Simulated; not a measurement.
# BeH3: one candidate structure

Aim: relax BeH3 from this start, random cell with space group Pm (No. 6), and see where it ends.

Program: an electronic-structure code. Level of theory: DFT PBE, scalar-relativistic, plane waves, PAW. These are calculated values, not measurements.

## 1. The starting structure

The structure is monoclinic, space group Pm (No. 6). The conventional cell has a = 2.136 Å, b = 3.191 Å, c = 4.392 Å, α = 90.00°, β = 96.28°, γ = 90.00°. Be (site symmetry m) is surrounded by 1 H at 1.05 Å. H (site symmetry m) has 1 Be at 1.05 Å as nearest neighbours. H (site symmetry 1) has 1 H at 1.00 Å as nearest neighbours.

Coordinates:

```cif
data_structure
_symmetry_space_group_name_H-M 'Pm'
_symmetry_Int_Tables_number 6
_cell_length_a 2.1360
_cell_length_b 3.1912
_cell_length_c 4.3918
_cell_angle_alpha 90.000
_cell_angle_beta 96.279
_cell_angle_gamma 90.000
_cell_volume 29.76
loop_
_atom_site_label
_atom_site_type_symbol
_atom_site_symmetry_multiplicity
_atom_site_Wyckoff_symbol
_atom_site_fract_x
_atom_site_fract_y
_atom_site_fract_z
_atom_site_occupancy
Be1 Be 1 b 0.75000 0.50000 0.12982 1
H1 H 1 b 0.75000 0.50000 0.36784 1
H2 H 2 c 0.25000 0.15628 0.50000 1
```

## 2. Coarse relaxation

The input, input.yaml:

```yaml
crystal:
  lattice:
    - [2.136015617, 0.0, 0.0]
    - [0.0, 3.1911850716, 0.0]
    - [-0.4803510552, 0.0, 4.365489816]
  atoms:
    - { symbol: Be, position: [0.75, 0.5, 0.129821831] }
    - { symbol: H, position: [0.75, 0.5, 0.3678420471] }
    - { symbol: H, position: [0.25, 0.1562789316, 0.5] }
    - { symbol: H, position: [0.25, 0.8437210684, 0.5] }
basis:
  ecutwfc: 420
kpoints:
  mp_grid: { grid: [8, 6, 4] }
hamiltonian:
  xc: pbe
scf:
  occupations: { method: gaussian, width: 0.1 }
  lower_state_search: "off"
output:
  forces: true
  stress: true
  eigenvalues: true
relax:
  adjacent_minimum: "off"
  f_tol: 0.04
  max_steps: 70
  cell: { stress_tol: 0.4 }
```

Launch:

```
$ dft run input.yaml --threads 1 --pin off --max-ram 2560MiB --backend cpu --events-out ev --progress --plain --runs-dir out
```

Log:

```text
Warning: RAYON_NUM_THREADS=1 ignored (pool sized by the plan → 1); use --threads N
Engine: dft, x86_64-unknown-linux-gnu
Pseudopotentials: kind: paw
Pseudopotential: Be, paw, valence charge 2, recommended cutoff 420 eV (normal), Be.paw
Pseudopotential: H, paw, valence charge 1, recommended cutoff 420 eV (normal), H.paw
Functional definition: PBE
  parameter kappa = 0.804
  parameter beta = 0.06672455060314922
  exchange = pbe_x(kappa = kappa, mu = beta*pi^2/3)
  correlation = pbe_c(beta = beta)
Crystal: 4 atoms, lattice volume = 29.757 Å³
Basis set: ecut = 420 eV, 593 PW (Γ), exchange–correlation on 30×48×60 points (8 copies of the dense FFT grid, shifted against one another)
Bands: 7, of which v1, the nominal top of the filled ones, is band 3 counted from 1 (2 counted from 0)
Symmetry: 2 space group operations
Space group: Pm (ITA 6), of the structure as read, at distance tolerance 3.1e-5 Å
k-points: 72 of 192 (time reversal used)
Non-local potential: Be, projectors of the file, l = 0: 2, l = 1: 2, l = 2: 1
Non-local potential: H, projectors of the file, l = 0: 2, l = 1: 1
PAW form: soft (Blöchl's): semilocal exchange-correlation on the pseudo side does not see the compensation charge
PAW one-centre angular grid: Be, 110 points (default); XC on 64 Gauss nodes
PAW one-centre angular grid: H, 110 points (default); XC on 64 Gauss nodes
Initial density: superposition of atomic densities (neutral atoms: chi_scale 0, normalization atom), corrected by the library's trained network
Initial wavefunctions: pseudopotential atomic-orbital guess
Functional: x = pbe(κ = 0.804, μ = 0.2195149727645171), c = pbe(β = 0.06672455060314922)
SCF iter   1: F=—  HF=-135.418651 eV  |F-HF|=—  |Δ(HF+E_count)|=         —  Δρ=1.19e-2  dr2=4.16e-2  ethr=1.77e-3  ⟨swp⟩=5.0  Hψ=4345  notcnv=0
preconditioner: auto → none  [metal: Δε(μ)=0.078 eV  Ē_g=11.151 eV  σ=0.100 eV  W_gap=0.41  n_scr=4 (ndim 8)  ℏωp=15.2 eV  f_vac=0.000  D(μ)=1.02/eV (n_scr^D=8)  sad-step TF]
SCF iter   2: F=—  HF=-135.410356 eV  |F-HF|=—  |Δ(HF+E_count)|=   8.29e-3  Δρ=6.66e-3  dr2=1.38e-2  ethr=8.33e-4  ⟨swp⟩=1.0  Hψ=1080  notcnv=0
SCF iter   3: F=—  HF=-135.407702 eV  |F-HF|=—  |Δ(HF+E_count)|=   2.65e-3  Δρ=1.24e-3  dr2=1.20e-3  ethr=2.76e-4  ⟨swp⟩=1.4  Hψ=514  notcnv=0
SCF iter   4: F=—  HF=-135.407366 eV  |F-HF|=—  |Δ(HF+E_count)|=   3.37e-4  Δρ=4.25e-4  dr2=3.13e-5  ethr=2.40e-5  ⟨swp⟩=1.7  Hψ=564  notcnv=0
SCF iter   5: F=—  HF=-135.407362 eV  |F-HF|=—  |Δ(HF+E_count)|=   3.49e-6  Δρ=1.62e-4  dr2=1.17e-5  ethr=6.27e-7  ⟨swp⟩=2.4  Hψ=644  notcnv=0  defer=2
SCF iter   6: F=—  HF=-135.407358 eV  |F-HF|=—  |Δ(HF+E_count)|=   3.90e-6  Δρ=4.62e-5  dr2=6.90e-7  ethr=2.34e-7  ⟨swp⟩=1.5  Hψ=533  notcnv=0  defer=2
SCF iter   7: F=-135.407358 eV  HF=-135.407358 eV  |F-HF|=1.08e-9  |Δ(HF+E_count)|=   3.90e-8  Δρ=4.77e-6  dr2=5.36e-9  ethr=2.00e-9  ⟨swp⟩=6.2  Hψ=2580  notcnv=0
SCF 1 converged in 7 iterations: F = -135.407358 eV  dr2 = 5.36e-9
relax step   1: F+E_penalty+E_count = -135.40735821 eV  Δ(F+E_penalty+E_count) = +0.000e0 eV  max|allowed force component| = 8.543e0 eV/Å  Δτ_max = 0.0000 Å  P = +16.116 GPa  Ω = 29.757 Å³  (7 SCF iters, dr2 threshold 1.00e-7 eV, accepted)
Crystal: 4 atoms, lattice volume = 31.085 Å³
Basis set: ecut = 420 eV, 627 PW (Γ), exchange–correlation on 30×48×60 points (8 copies of the dense FFT grid, shifted against one another)
Initial density: handed on by an earlier stage of this run
Initial wavefunctions: those handed on with the density
SCF iter   1: F=—  HF=-137.381533 eV  |F-HF|=—  |Δ(HF+E_count)|=         —  Δρ=5.52e-2  dr2=6.28e-1  ethr=3.10e-3  ⟨swp⟩=5.1  Hψ=4252  notcnv=0
preconditioner: auto → none  [metal: Δε(μ)=0.053 eV  Ē_g=11.967 eV  σ=0.100 eV  W_gap=0.29  n_scr=4 (ndim 8)  ℏωp=14.9 eV  f_vac=0.000  D(μ)=0.44/eV (n_scr^D=2)]
SCF iter   2: F=—  HF=-137.176234 eV  |F-HF|=—  |Δ(HF+E_count)|=   2.05e-1  Δρ=1.76e-2  dr2=4.65e-2  ethr=3.10e-3  ⟨swp⟩=2.8  Hψ=1471  notcnv=0  defer=31
SCF iter   3: F=—  HF=-137.167753 eV  |F-HF|=—  |Δ(HF+E_count)|=   8.48e-3  Δρ=3.67e-3  dr2=2.45e-3  ethr=9.30e-4  ⟨swp⟩=2.2  Hψ=926  notcnv=0  defer=31
SCF iter   4: F=—  HF=-137.167823 eV  |F-HF|=—  |Δ(HF+E_count)|=   7.08e-5  Δρ=1.15e-3  dr2=3.29e-4  ethr=4.90e-5  ⟨swp⟩=1.5  Hψ=601  notcnv=0  defer=31
SCF iter   5: F=—  HF=-137.167750 eV  |F-HF|=—  |Δ(HF+E_count)|=   7.31e-5  Δρ=2.48e-4  dr2=9.85e-6  ethr=6.57e-6  ⟨swp⟩=1.9  Hψ=569  notcnv=0  defer=31
SCF iter   6: F=-137.167755 eV  HF=-137.167755 eV  |F-HF|=1.49e-7  |Δ(HF+E_count)|=   4.76e-6  Δρ=4.22e-5  dr2=3.35e-7  ethr=8.00e-9  ⟨swp⟩=5.8  Hψ=2962  notcnv=0
SCF 2 converged in 6 iterations: F = -137.167755 eV  dr2 = 3.35e-7
relax step   2: F+E_penalty+E_count = -137.16775515 eV  Δ(F+E_penalty+E_count) = -1.760e0 eV  max|allowed force component| = 3.295e0 eV/Å  Δτ_max = 0.1946 Å  P = +11.686 GPa  Ω = 31.085 Å³  energy of the carried Pulay correction = -1.725e-3 eV  (6 SCF iters, dr2 threshold 4.00e-7 eV, accepted)
Crystal: 4 atoms, lattice volume = 32.286 Å³
Basis set: ecut = 420 eV, 643 PW (Γ), exchange–correlation on 30×48×60 points (8 copies of the dense FFT grid, shifted against one another)
SCF iter   1: F=—  HF=-137.686039 eV  |F-HF|=—  |Δ(HF+E_count)|=         —  Δρ=3.07e-2  dr2=2.24e-1  ethr=3.10e-3  ⟨swp⟩=5.1  Hψ=4203  notcnv=0
preconditioner: auto → none  [metal: Δε(μ)=0.051 eV  Ē_g=11.790 eV  σ=0.100 eV  W_gap=0.27  n_scr=4 (ndim 8)  ℏωp=14.6 eV  f_vac=0.000  D(μ)=0.69/eV (n_scr^D=4)]
SCF iter   2: F=—  HF=-137.629304 eV  |F-HF|=—  |Δ(HF+E_count)|=   5.67e-2  Δρ=1.10e-2  dr2=1.60e-2  ethr=3.10e-3  ⟨swp⟩=2.0  Hψ=1271  notcnv=0  defer=23
SCF iter   3: F=—  HF=-137.629077 eV  |F-HF|=—  |Δ(HF+E_count)|=   2.27e-4  Δρ=4.23e-3  dr2=2.19e-3  ethr=3.19e-4  ⟨swp⟩=1.0  Hψ=473  notcnv=0  defer=31
SCF iter   4: F=—  HF=-137.629516 eV  |F-HF|=—  |Δ(HF+E_count)|=   4.39e-4  Δρ=4.51e-4  dr2=3.62e-5  ethr=4.37e-5  ⟨swp⟩=2.0  Hψ=637  notcnv=0  defer=31
SCF iter   5: F=—  HF=-137.629551 eV  |F-HF|=—  |Δ(HF+E_count)|=   3.47e-5  Δρ=9.66e-5  dr2=1.95e-6  ethr=7.24e-7  ⟨swp⟩=2.1  Hψ=654  notcnv=0  defer=31
SCF iter   6: F=-137.629552 eV  HF=-137.629552 eV  |F-HF|=1.70e-8  |Δ(HF+E_count)|=   1.50e-6  Δρ=1.01e-5  dr2=2.15e-8  ethr=8.00e-9  ⟨swp⟩=6.6  Hψ=2680  notcnv=0
SCF 3 converged in 6 iterations: F = -137.629552 eV  dr2 = 2.15e-8
relax step   3: F+E_penalty+E_count = -137.62955222 eV  Δ(F+E_penalty+E_count) = -4.618e-1 eV  max|allowed force component| = 5.927e0 eV/Å  Δτ_max = 0.1946 Å  P = +7.223 GPa  Ω = 32.286 Å³  energy of the carried Pulay correction = -3.221e-3 eV  (6 SCF iters, dr2 threshold 4.00e-7 eV, accepted)
[... from here on, the SCF cycles and remarks between the steps are left out ...]
relax step   4: F+E_penalty+E_count = -138.34180800 eV  Δ(F+E_penalty+E_count) = -7.123e-1 eV  max|allowed force component| = 1.182e0 eV/Å  Δτ_max = 0.1966 Å  P = -3.437 GPa  Ω = 33.192 Å³  energy of the carried Pulay correction = -4.311e-3 eV  (6 SCF iters, dr2 threshold 4.00e-7 eV, accepted)
relax step   5: F+E_penalty+E_count = -138.48610275 eV  Δ(F+E_penalty+E_count) = -1.443e-1 eV  max|allowed force component| = 5.696e-1 eV/Å  Δτ_max = 0.0892 Å  P = -1.798 GPa  Ω = 35.275 Å³  energy of the carried Pulay correction = -6.705e-3 eV  (5 SCF iters, dr2 threshold 4.00e-7 eV, accepted)
relax step   6: F+E_penalty+E_count = -138.52849419 eV  Δ(F+E_penalty+E_count) = -4.239e-2 eV  max|allowed force component| = 3.356e-1 eV/Å  Δτ_max = 0.0862 Å  P = +0.302 GPa  Ω = 36.660 Å³  energy of the carried Pulay correction = -8.215e-3 eV  (5 SCF iters, dr2 threshold 4.00e-7 eV, accepted)
relax step   7: F+E_penalty+E_count = -138.57717714 eV  Δ(F+E_penalty+E_count) = -4.868e-2 eV  max|allowed force component| = 2.090e-1 eV/Å  Δτ_max = 0.0529 Å  P = +0.587 GPa  Ω = 36.550 Å³  energy of the carried Pulay correction = -8.097e-3 eV  (5 SCF iters, dr2 threshold 4.00e-7 eV, accepted)
relax step   8: F+E_penalty+E_count = -138.63303952 eV  Δ(F+E_penalty+E_count) = -5.586e-2 eV  max|allowed force component| = 1.322e-1 eV/Å  Δτ_max = 0.0393 Å  P = -0.157 GPa  Ω = 36.052 Å³  energy of the carried Pulay correction = -7.560e-3 eV  (5 SCF iters, dr2 threshold 4.00e-7 eV, accepted)
relax step   9: F+E_penalty+E_count = -138.69475098 eV  Δ(F+E_penalty+E_count) = -6.171e-2 eV  max|allowed force component| = 2.477e-1 eV/Å  Δτ_max = 0.0305 Å  P = -0.297 GPa  Ω = 35.429 Å³  energy of the carried Pulay correction = -6.876e-3 eV  (6 SCF iters, dr2 threshold 4.00e-7 eV, accepted)
relax step  10: F+E_penalty+E_count = -138.75962523 eV  Δ(F+E_penalty+E_count) = -6.487e-2 eV  max|allowed force component| = 3.552e-1 eV/Å  Δτ_max = 0.0280 Å  P = -0.512 GPa  Ω = 34.618 Å³  energy of the carried Pulay correction = -5.967e-3 eV  (6 SCF iters, dr2 threshold 4.00e-7 eV, accepted)
relax step  11: F+E_penalty+E_count = -138.83622451 eV  Δ(F+E_penalty+E_count) = -7.660e-2 eV  max|allowed force component| = 4.956e-1 eV/Å  Δτ_max = 0.0261 Å  P = -0.023 GPa  Ω = 33.619 Å³  energy of the carried Pulay correction = -4.815e-3 eV  (6 SCF iters, dr2 threshold 4.00e-7 eV, accepted)
relax step  12: F+E_penalty+E_count = -138.90235689 eV  Δ(F+E_penalty+E_count) = -6.613e-2 eV  max|allowed force component| = 7.746e-1 eV/Å  Δτ_max = 0.0237 Å  P = +0.100 GPa  Ω = 32.782 Å³  energy of the carried Pulay correction = -3.822e-3 eV  (6 SCF iters, dr2 threshold 4.00e-7 eV, accepted)
relax step  13: F+E_penalty+E_count = -138.92402830 eV  Δ(F+E_penalty+E_count) = -2.167e-2 eV  max|allowed force component| = 5.843e-1 eV/Å  Δτ_max = 0.0553 Å  P = +1.651 GPa  Ω = 31.957 Å³  energy of the carried Pulay correction = -2.816e-3 eV  (6 SCF iters, dr2 threshold 4.00e-7 eV, accepted)
relax step  14: F+E_penalty+E_count = -138.81702863 eV  Δ(F+E_penalty+E_count) = +1.070e-1 eV  max|allowed force component| = 1.291e0 eV/Å  Δτ_max = 0.0852 Å  P = -2.722 GPa  Ω = 32.158 Å³  energy of the carried Pulay correction = -3.064e-3 eV  (6 SCF iters, dr2 threshold 4.00e-7 eV, rejected (line search))
relax step  15: F+E_penalty+E_count = -138.93704906 eV  Δ(F+E_penalty+E_count) = -1.302e-2 eV  max|allowed force component| = 1.940e-2 eV/Å  Δτ_max = 0.0431 Å  P = +0.279 GPa  Ω = 32.226 Å³  energy of the carried Pulay correction = -3.148e-3 eV  (7 SCF iters, accepted)
relax step  16: F+E_penalty+E_count = -138.93734048 eV  Δ(F+E_penalty+E_count) = -2.914e-4 eV  max|allowed force component| = 1.687e-2 eV/Å  Δτ_max = 0.0232 Å  P = +0.091 GPa  Ω = 32.410 Å³  energy of the carried Pulay correction = -3.372e-3 eV  (5 SCF iters, dr2 threshold 4.00e-7 eV, accepted)
relax step  17: F+E_penalty+E_count = -139.01392270 eV  Δ(F+E_penalty+E_count) = -7.658e-2 eV  max|allowed force component| = 1.075e-1 eV/Å  Δτ_max = 0.0000 Å  P = +1.005 GPa  Ω = 32.410 Å³  stress off target by 3.19e0 GPa  SCF on the basis re-selected at this cell (its energy is not comparable with the rows above)  (6 SCF iters)
relax step  18: F+E_penalty+E_count = -139.02785784 eV  Δ(F+E_penalty+E_count) = -1.394e-2 eV  max|allowed force component| = 5.305e-2 eV/Å  Δτ_max = 0.0141 Å  P = +1.084 GPa  Ω = 33.052 Å³  energy of the carried Pulay correction = -8.681e-4 eV  (5 SCF iters, dr2 threshold 4.00e-7 eV, accepted)
relax step  19: F+E_penalty+E_count = -139.04049205 eV  Δ(F+E_penalty+E_count) = -1.263e-2 eV  max|allowed force component| = 1.585e-2 eV/Å  Δτ_max = 0.0224 Å  P = +0.661 GPa  Ω = 34.410 Å³  energy of the carried Pulay correction = -2.967e-3 eV  (6 SCF iters, dr2 threshold 4.00e-7 eV, accepted)
relax step  20: F+E_penalty+E_count = -139.04854586 eV  Δ(F+E_penalty+E_count) = -8.054e-3 eV  max|allowed force component| = 1.551e-2 eV/Å  Δτ_max = 0.0146 Å  P = +0.415 GPa  Ω = 35.651 Å³  energy of the carried Pulay correction = -5.168e-3 eV  (5 SCF iters, dr2 threshold 4.00e-7 eV, accepted)
relax step  21: F+E_penalty+E_count = -139.05239698 eV  Δ(F+E_penalty+E_count) = -3.851e-3 eV  max|allowed force component| = 1.579e-2 eV/Å  Δτ_max = 0.0109 Å  P = +0.216 GPa  Ω = 36.895 Å³  energy of the carried Pulay correction = -7.663e-3 eV  (5 SCF iters, dr2 threshold 4.00e-7 eV, accepted)
relax step  22: F+E_penalty+E_count = -139.05318322 eV  Δ(F+E_penalty+E_count) = -7.862e-4 eV  max|allowed force component| = 1.726e-2 eV/Å  Δτ_max = 0.0372 Å  P = +0.170 GPa  Ω = 37.964 Å³  energy of the carried Pulay correction = -1.003e-2 eV  (6 SCF iters, dr2 threshold 4.00e-7 eV, accepted)
relax step  23: F+E_penalty+E_count = -139.05101192 eV  Δ(F+E_penalty+E_count) = +2.171e-3 eV  max|allowed force component| = 9.464e-3 eV/Å  Δτ_max = 0.0427 Å  P = +0.122 GPa  Ω = 39.049 Å³  energy of the carried Pulay correction = -1.270e-2 eV  (8 SCF iters, accepted)
relax step  24: F+E_penalty+E_count = -139.07200592 eV  Δ(F+E_penalty+E_count) = -2.099e-2 eV  max|allowed force component| = 2.038e-2 eV/Å  Δτ_max = 0.0000 Å  P = +0.198 GPa  Ω = 39.049 Å³  stress off target by 4.72e-1 GPa  SCF on the basis re-selected at this cell (its energy is not comparable with the rows above)  (6 SCF iters)
relax step  25: F+E_penalty+E_count = -139.07338585 eV  Δ(F+E_penalty+E_count) = -1.380e-3 eV  max|allowed force component| = 4.588e-2 eV/Å  Δτ_max = 0.0276 Å  P = +0.068 GPa  Ω = 40.344 Å³  energy of the carried Pulay correction = -1.529e-3 eV  (6 SCF iters, dr2 threshold 4.00e-7 eV, accepted)
relax step  26: F+E_penalty+E_count = -139.07358957 eV  Δ(F+E_penalty+E_count) = -2.037e-4 eV  max|allowed force component| = 8.215e-3 eV/Å  Δτ_max = 0.0187 Å  P = +0.059 GPa  Ω = 41.418 Å³  energy of the carried Pulay correction = -2.949e-3 eV  (6 SCF iters, dr2 threshold 1.32e-7 eV, accepted)
relax step  27: F+E_penalty+E_count = -139.07245110 eV  Δ(F+E_penalty+E_count) = +1.138e-3 eV  max|allowed force component| = 1.156e-2 eV/Å  Δτ_max = 0.0115 Å  P = +0.029 GPa  Ω = 42.574 Å³  energy of the carried Pulay correction = -4.623e-3 eV  (7 SCF iters, accepted)
Basis set: ecut = 420 eV, 847 PW (Γ), exchange–correlation on 30×36×108 points (8 copies of the dense FFT grid, shifted against one another)
iter 1 solved again at ethr=1.72e-6 eV; its pass at ethr=3.10e-3 eV (dr2=8.60e-5 eV) is discarded
SCF iter   1: F=—  HF=-139.075069 eV  |F-HF|=—  |Δ(HF+E_count)|=         —  Δρ=5.69e-4  dr2=9.98e-6  ethr=1.72e-6  ⟨swp⟩=2.0  Hψ=5661  notcnv=0
preconditioner: auto → LDOS  [insulator: Δε(μ)=0.773 eV  Ē_g=11.615 eV  σ=0.100 eV  W_gap=0.55  n_scr=4 (ndim 8)  ℏωp=12.7 eV  f_vac=0.012  D(μ)=1.25/eV (n_scr^D=4)  ε∞_Penn≈2.2  β→1.0]
SCF iter   2: F=—  HF=-139.078276 eV  |F-HF|=—  |Δ(HF+E_count)|=   3.21e-3  Δρ=2.94e-5  dr2=3.15e-7  ethr=2.00e-7  ⟨swp⟩=2.0  Hψ=688  notcnv=0
SCF iter   3: F=—  HF=-139.078277 eV  |F-HF|=—  |Δ(HF+E_count)|=   4.77e-7  Δρ=7.12e-6  dr2=1.95e-8  ethr=6.30e-9  ⟨swp⟩=2.5  Hψ=674  notcnv=0
SCF iter   4: F=-139.078277 eV  HF=-139.078277 eV  |F-HF|=6.69e-9  |Δ(HF+E_count)|=   2.42e-8  Δρ=2.35e-6  dr2=1.82e-9  ethr=5.12e-11  ⟨swp⟩=5.1  Hψ=2251  notcnv=0
SCF 28 converged in 4 iterations: F = -139.078277 eV  dr2 = 1.82e-9
relax step  28: F+E_penalty+E_count = -139.07827660 eV  Δ(F+E_penalty+E_count) = -5.826e-3 eV  max|allowed force component| = 1.164e-2 eV/Å  Δτ_max = 0.0000 Å  P = +0.044 GPa  Ω = 42.574 Å³  stress off target by 1.87e-1 GPa  SCF on the basis re-selected at this cell (its energy is not comparable with the rows above)  (4 SCF iters)
basis re-selected at this cell: Δ(F+E_penalty+E_count) = -5.826e-3 eV, ΔP = +0.015 GPa vs the last step (what re-selecting the basis moved, of the pressure what is left beyond the Pulay correction that the steps carried, after the strain that the cell walked since its last selection, with what the two solves' SCF thresholds leave and, on support functions, any second-order correction that the steps lacked; it is no measure of the basis error at this ecutwfc). The dense FFT grid was sized anew with the basis: this SCF ran on 15×18×54 points, the steps before it on 15×18×50, so part of this shift can come from that change (see relax.cell in the input reference). This SCF's stress stands 1.87e-1 GPa from its target on what of the cell is left free (relax.cell.stress_tol is 4.00e-1 GPa) and its largest allowed force component is 1.16e-2 eV/Å (relax.f_tol is 4.00e-2 eV/Å): within both
SCF converged after 4 iterations
Free energy (F): -139.078277 eV
Harris-Foulkes:  -139.078277 eV  (|F-HF|=6.69e-9)
Internal energy: -139.072047 eV  (E = F + TS)
E sigma→0 (E₀):  -139.075162 eV
Entropy (-TS):   -0.006229 eV (-1.557 meV/atom)
Fermi energy:    -1.185675 eV
--- Per-component energies (eV) ---
  E_band       = -29.086972
  E_kinetic    = 59.741499
  E_local      = -94.959872  (includes V_loc(G=0)·N_el)
  E_nonlocal   = 9.525306
  E_hartree    = 26.713032
  E_xc         = -45.073226
  E_vxc        = -53.316142  (∫ρ·V_xc dr)
  E_paw        = -61.210723  (= ΣΔE_a)
  E_vpaw       = -3.499837  (= ΣTr[D̂ρ^β])
  E_aug_tail   = -0.003906  (compensation charges beyond the density's cutoff)
  E_ewald      = -33.804158
  E_smearing   = -0.006229  (= −TS)
  E_closure    = -0.000000  (closes the sum)
  Σ components = -139.078277   (vs F -139.078277, Δ=0.00e0)
--- Forces (eV/Å), atoms counted from 1 ---
  atom   1  Be     0.00180872     0.00000000    -0.01163498
  atom   2  H     -0.00171107    -0.00000000     0.01157763
  atom   3  H     -0.00004836    -0.00722094     0.00004408
  atom   4  H     -0.00004836     0.00722094     0.00004408
  max |Σ_I F_I| component: 3.08e-5 eV/Å
--- Stress (GPa, compression-positive) ---
        0.088908      -0.000000      -0.004095
       -0.000000      -0.143999      -0.000000
       -0.004095      -0.000000       0.186702
  P = ⅓ Tr σ = 0.0439 GPa (0.439 kbar)
--- Band table (eV; the first three rows and the last of 72) ---
  k-point 0: bands = ["-9.8067", "-9.2266", "-3.6753", "4.0776", "4.4069", "9.0950", "12.0651"]
  k-point 1: bands = ["-9.7927", "-9.2466", "-3.6363", "3.0873", "5.8654", "9.0951", "10.6757"]
  k-point 2: bands = ["-9.7776", "-9.2679", "-3.5963", "2.6694", "7.1398", "9.0953", "9.2419"]
  k-point 71: bands = ["-3.8548", "-3.4212", "3.1416", "6.3889", "6.8462", "7.1132", "7.3639"]
--- Relaxed structure (25 steps of the walk, 24 accepted, 3 SCFs on fresh bases) ---
  F+E_penalty+E_count = -139.07827660 eV   max|allowed force component| = 1.164e-2 eV/Å   (the final SCF, on the basis selected at the relaxed cell)
  cell:  # Å, volume = 42.5742 Å³
    - [2.118984943055309, 0.0, 0.0012770987614332868]
    - [0.0, 2.4999001004766166, 0.0]
    - [-0.47391109112497953, 0.0, 8.036745310930463]
  atoms:
    - { symbol: Be, position: [1.0716448076303817, 0.49999999999999994, 0.0924022557024621] }
    - { symbol: H, position: [0.5987571816994476, 0.49999999999999994, 0.21447174604439814] }
    - { symbol: H, position: [0.16479900533508526, 0.14817998801974072, 0.5953949381765699] }
    - { symbol: H, position: [0.16479900533508526, 0.851820011980259, 0.5953949381765699] }
```

It took 28 s on 1 thread of Intel Xeon 6975P-C (Granite Rapids), shared host; peak memory 0.35 GiB.

The steps of the relaxation:

| step | E - E(step 1) (eV/cell) | largest force component (eV/Å) | pressure (GPa) | volume (Å³) |
| --- | --- | --- | --- | --- |
| 1 | 0.0000 | 8.5428 | 16.12 | 29.76 |
| 2 | -1.7604 | 3.2948 | 11.69 | 31.09 |
| 3 | -2.2222 | 5.9266 | 7.22 | 32.29 |
| 4 | -2.9344 | 1.1822 | -3.44 | 33.19 |
| 5 | -3.0787 | 0.5696 | -1.80 | 35.27 |
| 6 | -3.1211 | 0.3356 | 0.30 | 36.66 |
| 7 | -3.1698 | 0.2090 | 0.59 | 36.55 |
| 8 | -3.2257 | 0.1322 | -0.16 | 36.05 |
| 9 | -3.2874 | 0.2477 | -0.30 | 35.43 |
| 10 | -3.3523 | 0.3552 | -0.51 | 34.62 |
| 11 | -3.4289 | 0.4956 | -0.02 | 33.62 |
| 12 | -3.4950 | 0.7746 | 0.10 | 32.78 |
| 13 | -3.5167 | 0.5843 | 1.65 | 31.96 |
| 14 | -3.4097 | 1.2907 | -2.72 | 32.16 |
| 15 | -3.5297 | 0.0194 | 0.28 | 32.23 |
| 16 | -3.5300 | 0.0169 | 0.09 | 32.41 |
| 17 | -3.6066 | 0.1075 | 1.00 | 32.41 |
| 18 | -3.6205 | 0.0531 | 1.08 | 33.05 |
| 19 | -3.6331 | 0.0158 | 0.66 | 34.41 |
| 20 | -3.6412 | 0.0155 | 0.41 | 35.65 |
| 21 | -3.6450 | 0.0158 | 0.22 | 36.89 |
| 22 | -3.6458 | 0.0173 | 0.17 | 37.96 |
| 23 | -3.6437 | 0.0095 | 0.12 | 39.05 |
| 24 | -3.6646 | 0.0204 | 0.20 | 39.05 |
| 25 | -3.6660 | 0.0459 | 0.07 | 40.34 |
| 26 | -3.6662 | 0.0082 | 0.06 | 41.42 |
| 27 | -3.6651 | 0.0116 | 0.03 | 42.57 |
| 28 | -3.6709 | 0.0116 | 0.04 | 42.57 |

Step 1 is the start. Steps 17, 24, 28 each repeat the geometry before them on a plane-wave basis chosen anew, so the energy can jump there without any move. Step 14 was tried and not accepted. The walk judges its steps with a correction for the finite basis (Pulay term) that this column leaves out, so accepted steps can climb here and lower ones be refused.

|  | before | after | change |
| --- | --- | --- | --- |
| a (Å) | 2.136 | 2.119 | -0.8 % |
| b (Å) | 3.191 | 2.500 | -21.7 % |
| c (Å) | 4.392 | 8.051 | +83.3 % |
| β (°) | 96.28 | 93.34 | -3.1 % |
| volume (Å³/atom) | 7.44 | 10.64 | +43.1 % |
| shortest distance (Å) | 0.997 | 0.741 | -25.7 % |
| space group (0.01 Å) | Pm | Pm | same |

The end holds layers, chains or molecules that no bond joins, and this functional has no dispersion term, so the space between them comes out too large.

Forces and stress were held to the start's 2 operations: a distortion of lower symmetry was not tested.

(Part 1 of 3 ends here.)
